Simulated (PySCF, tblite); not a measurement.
# C₄H₆FGeN: geometry, infrared bands and NMR shifts

What infrared bands and NMR shifts should C₄H₆FGeN (`[F][GeH2][n]1cccc1`) show?

Computed with tblite 0.8.0 and PySCF 2.14.0, with density-fitted response routines of our own, on a single molecule in the gas phase. Atoms are numbered from 0 throughout.

## 1. The starting structure

13 atoms, charge 0, multiplicity 1; geometry from: force field or distance geometry start.

Bonds of the start (Å): F0–Ge1 1.76, Ge1–N2 1.85, N2–C3 1.34, C3–C4 1.37, C4–C5 1.39, C5–C6 1.39, C6–N2 1.36, Ge1–H7 1.56, Ge1–H8 1.57, C3–H9 1.09, C4–H10 1.08, C5–H11 1.08, C6–H12 1.07.

## 2. Relaxing the molecule with GFN2-xTB

Job settings and geometry (Å):

```
{"job": {"kind": "relax", "xc": "GFN2-xTB", "basis": "xTB"}, "charge": 0, "multiplicity": 1}
F      2.729900    -0.774800    -1.389600
Ge     2.122700    -0.158900     0.137700
N      0.280200    -0.004600     0.076900
C     -0.620200    -0.958000     0.353200
C     -1.898000    -0.501700     0.131000
C     -1.770000     0.795900    -0.341400
C     -0.411600     1.073500    -0.368000
H      2.761900     1.229400     0.436300
H      2.519100    -1.152700     1.280300
H     -0.363700    -1.955500     0.721100
H     -2.823200    -1.048400     0.259100
H     -2.568700     1.459000    -0.632200
H      0.037200     1.997500    -0.682100
```

Started as:

```sh
> OMP_NUM_THREADS=1 python probes_run.py task.json out
```

This one command runs all jobs of the session in turn.

The program printed:

```text
step      E/eV     max force
  0    -577.93896    2.265
  1    -578.04050    0.766
  2    -578.06804    0.479
  3    -578.10222    0.583
  4    -578.11501    0.509
  5    -578.14201    0.242
  6    -578.14608    0.200
  7    -578.14981    0.157
  8    -578.15181    0.142
  9    -578.15366    0.096
 10    -578.15457    0.066
 11    -578.15515    0.067
 12    -578.15545    0.050
 13    -578.15571    0.049
 14    -578.15597    0.057
 15    -578.15623    0.041
 16    -578.15641    0.030
 17    -578.15650    0.021
 18    -578.15655    0.019
 19    -578.15658    0.016
 20    -578.15661    0.018
 21    -578.15663    0.013
 22    -578.15666    0.013
 23    -578.15667    0.010
```

Hardware: 1 thread of Arm Neoverse N1, shared host.

Relaxation path:

```csv
step,energy from step 0 (eV),largest force (eV/Å)
0,0.0000,2.2654
1,-0.1015,0.7655
2,-0.1291,0.4795
3,-0.1633,0.5827
4,-0.1761,0.5092
5,-0.2031,0.2422
6,-0.2071,0.2003
7,-0.2109,0.1566
8,-0.2129,0.1420
9,-0.2147,0.0955
10,-0.2156,0.0664
11,-0.2162,0.0673
12,-0.2165,0.0497
13,-0.2168,0.0492
14,-0.2170,0.0571
15,-0.2173,0.0415
16,-0.2175,0.0303
17,-0.2175,0.0208
18,-0.2176,0.0185
19,-0.2176,0.0159
20,-0.2177,0.0176
21,-0.2177,0.0127
22,-0.2177,0.0134
23,-0.2177,0.0099
```

Distances of close pairs at the start and the end, largest changes first:

```csv
bond,before (Å),after (Å),change (Å)
Ge1–H8,1.565,1.495,-0.070
Ge1–H7,1.557,1.495,-0.062
N2–C3,1.340,1.373,+0.033
C4–C5,1.387,1.414,+0.027
C5–C6,1.387,1.361,-0.026
Ge1–N2,1.850,1.825,-0.025
C3–H9,1.094,1.075,-0.018
N2–C6,1.356,1.373,+0.017
```

The next job starts from the end point, and lists it.

## 3. Infrared spectrum with GFN2-xTB

Job settings and geometry (Å):

```
{"job": {"kind": "ir", "xc": "GFN2-xTB", "basis": "xTB"}, "charge": 0, "multiplicity": 1}
F      2.690668    -0.733491    -1.295308
Ge     2.097288    -0.130292     0.228996
N      0.283561    -0.004538     0.065680
C     -0.630038    -0.984748     0.366646
C     -1.885502    -0.518656     0.123276
C     -1.751366     0.807442    -0.348615
C     -0.420332     1.090747    -0.371282
H      2.708802     1.230412     0.327443
H      2.460838    -1.210328     1.196677
H     -0.299526    -1.942063     0.728235
H     -2.805286    -1.052918     0.262091
H     -2.550896     1.463650    -0.632908
H      0.097400     1.985269    -0.668660
```

The program printed:

```text
mode    cm-1     km/mol
  1      28.2      2.77
  2      83.2      3.85
  3     166.2      0.01
  4     193.9     15.53
  5     335.5     43.07
  6     481.3    152.00
  7     484.6    110.58
  8     573.8      0.27
  9     582.9      7.75
 10     590.7      0.39
 11     664.9    123.39
 12     716.2    167.50
 13     749.1      0.05
 14     756.7     27.46
 15     821.5      5.07
 16     835.8      0.42
 17     842.1      0.00
 18     886.9     11.83
 19    1051.0     63.52
 20    1077.1      3.94
 21    1086.0      7.79
 22    1186.8      9.97
 23    1210.3    114.33
 24    1320.6      3.66
 25    1400.5     13.04
 26    1456.2     84.10
 27    1565.1      0.01
 28    1982.6    118.56
 29    2043.6    407.54
 30    3112.1     25.90
 31    3113.2     18.30
 32    3155.1     29.27
 33    3165.3     31.36
```

The strongest bands and the atoms that carry them (share of the mass-weighted mode):

```csv
cm⁻¹,km/mol,atoms
481,152.0,"F0 77 %, Ge1 22 %"
485,110.6,"H7 40 %, H8 40 %"
665,123.4,"H8 48 %, H7 48 %"
716,167.5,"H8 49 %, H7 49 %"
1210,114.3,"N2 34 %, C5 18 %, C4 18 %"
1456,84.1,"C3 29 %, C6 29 %, C4 13 %, C5 13 %"
1983,118.6,"H7 50 %, H8 49 %"
2044,407.5,"H8 49 %, H7 49 %"
```

## 4. NMR shieldings: PBE0/pcSseg-1

Same as in step 3 but for these lines:

```diff
@@ -1,2 +1,2 @@
-{"job": {"kind": "ir", "xc": "GFN2-xTB", "basis": "xTB"}, "charge": 0, "multiplicity": 1}
+{"job": {"kind": "nmr", "xc": "PBE0", "basis": "pcSseg-1"}, "charge": 0, "multiplicity": 1}
 F      2.690668    -0.733491    -1.295308
```

Level: GIAO PBE0/pcSseg-1 NMR shielding, non-relativistic, gas phase.

The program printed:

```text
coarse grid: 53392 points
cycle   1  E = -2386.6621231596  dE =  5.251e-01  |g| = 1.114e+00  |ddm| = 3.550e+00
cycle   2  E = -2386.4436500287  dE =  2.185e-01  |g| = 1.587e+00  |ddm| = 1.693e+00
cycle   3  E = -2386.7953260586  dE = -3.517e-01  |g| = 2.490e-01  |ddm| = 1.176e+00
cycle   4  E = -2386.8043540607  dE = -9.028e-03  |g| = 8.199e-02  |ddm| = 1.988e-01
cycle   5  E = -2386.8052538825  dE = -8.998e-04  |g| = 2.898e-02  |ddm| = 6.534e-02
cycle   6  E = -2386.8054201033  dE = -1.662e-04  |g| = 5.960e-03  |ddm| = 2.372e-02
cycle   7  E = -2386.8054277118  dE = -7.609e-06  |g| = 1.544e-03  |ddm| = 6.454e-03
final grid: 112704 points
cycle   8  E = -2386.8054605155  dE =  5.985e-07  |g| = 2.261e-03  |ddm| = 3.470e-03
cycle   9  E = -2386.8054587977  dE =  1.718e-06  |g| = 3.493e-03  |ddm| = 4.817e-03
cycle  10  E = -2386.8054616896  dE = -2.892e-06  |g| = 3.434e-04  |ddm| = 3.030e-03
cycle  11  E = -2386.8054617147  dE = -2.512e-08  |g| = 4.731e-05  |ddm| = 2.616e-04
cycle  12  E = -2386.8054617151  dE = -3.697e-10  |g| = 8.214e-06  |ddm| = 3.351e-05
converged SCF energy = -2386.8054617151

GIAO shielding tensors (ppm)
atom      isotropic    diamagn.    paramagn.     s11        s22        s33       span
  0 F      367.256     475.647    -108.391    297.125    364.592    440.051    142.926
  1 Ge    1335.686    2754.387   -1418.701   1277.712   1360.060   1369.285     91.573
  2 N       77.597     335.323    -257.726     10.223     21.622    200.945    190.722
  3 C       59.464     251.157    -191.693    -19.702     64.578    133.517    153.219
  4 C       68.974     255.580    -186.607    -15.313     60.099    162.135    177.448
  5 C       68.985     255.577    -186.592    -15.273     60.089    162.139    177.412
  6 C       59.489     251.155    -191.665    -19.659     64.606    133.521    153.180
  7 H       25.879      27.669      -1.790     19.153     20.950     37.534     18.381
  8 H       25.879      27.671      -1.792     19.153     20.950     37.534     18.381
  9 H       24.805      31.615      -6.810     20.682     25.373     28.359      7.677
 10 H       25.016      31.450      -6.434     22.454     25.533     27.060      4.605
 11 H       25.017      31.448      -6.431     22.454     25.535     27.062      4.608
 12 H       24.804      31.608      -6.804     20.681     25.373     28.357      7.676
```

It took 44 s on 1 thread of Arm Neoverse N1, shared host; peak memory 0.84 GiB.

The references, computed at this level on geometries of the same kind, shield at (ppm): 1H TMS 31.72, 13C TMS 186.9, 19F CFCl3 170.9, 15N NH3 267.7, 73Ge GeMe4 1331. Their shielding less the atom's gives the shift. The references are single molecules in the gas phase, so shifts against H2O, NH3, PH3, H3PO4 or CFCl3 are not on the usual liquid scales and can be off by tens of ppm. Atoms listed in one row are averaged.

```csv
atoms,environment,σ (ppm),δ (ppm)
"C3, C6",aromatic CH next to a ring nitrogen,59.5,127.4
"C4, C5",aromatic CH,69.0,117.9
"H9, H12",hydrogen on an aromatic CH next to a ring nitrogen,24.80,6.91
"H10, H11",hydrogen on an aromatic CH,25.02,6.70
"H7, H8","hydrogen on a germanium bonded to F, N",25.88,5.84
F0,fluorine bonded to Ge,367.3,-196.3
Ge1,"germanium bonded to F, N, 2 H",1336,-5
N2,pyrrole-type ring nitrogen,77.6,190.1
```

The run also stored atomic charges by several schemes (e):

```csv
atoms,Mulliken,IAO,Hirshfeld,ESP fit
F0,-0.49,-0.54,-0.26,-0.32
Ge1,0.95,1.07,0.51,0.55
N2,-0.81,-0.32,-0.11,0.06
"C3, C6",0.17,-0.11,-0.04,-0.28
"C4, C5",-0.17,-0.21,-0.09,-0.19
```

Mayer bond orders: F0–Ge1 0.82, Ge1–N2 0.73, N2–C3 1.10, C3–C4 1.55, C4–C5 1.33, C5–C6 1.55, C6–N2 1.10.

Ring of atoms N2, C3, C4, C5, C6: NICS(0) -13.1, NICS(1) -11.2, NICS(1)zz -29.9 ppm (means of both faces).

## 5. What came out

```
                                                               quantity                  value
                              strongest single infrared mode (GFN2-xTB)  2044 cm⁻¹, 408 km/mol
                                           zero-point energy (GFN2-xTB)          53.9 kcal/mol
13C shifts against TMS (PBE0/pcSseg-1, means over atoms taken as alike)       127.4, 117.9 ppm
 1H shifts against TMS (PBE0/pcSseg-1, means over atoms taken as alike)   6.91, 6.70, 5.84 ppm
                               19F shifts against CFCl3 (PBE0/pcSseg-1)             -196.3 ppm
                              73Ge shifts against GeMe4 (PBE0/pcSseg-1)                 -5 ppm
                                 15N shifts against NH3 (PBE0/pcSseg-1)              190.1 ppm
```

What this shows: Relaxing lowered the energy by 0.218 eV in 23 steps; the close pair that moved most is Ge1–H8, from 1.565 to 1.495 Å. All 33 modes are real, so the xTB geometry is a minimum. The strongest single mode, at 2044 cm⁻¹, moves mainly H8 and H7. Unscaled tight-binding wavenumbers are off by several per cent, some by more. Its intensities can rank the bands wrongly. At PBE0/pcSseg-1: Shielding is most anisotropic at N2 (span 191 ppm, paramagnetic term -258 ppm). NICS(1)zz of -30 ppm above the planar ring from N2 marks a diatropic (aromatic) ring current. Spin-orbit coupling is left out, which matters for shieldings and couplings at and beside the heavy atoms.
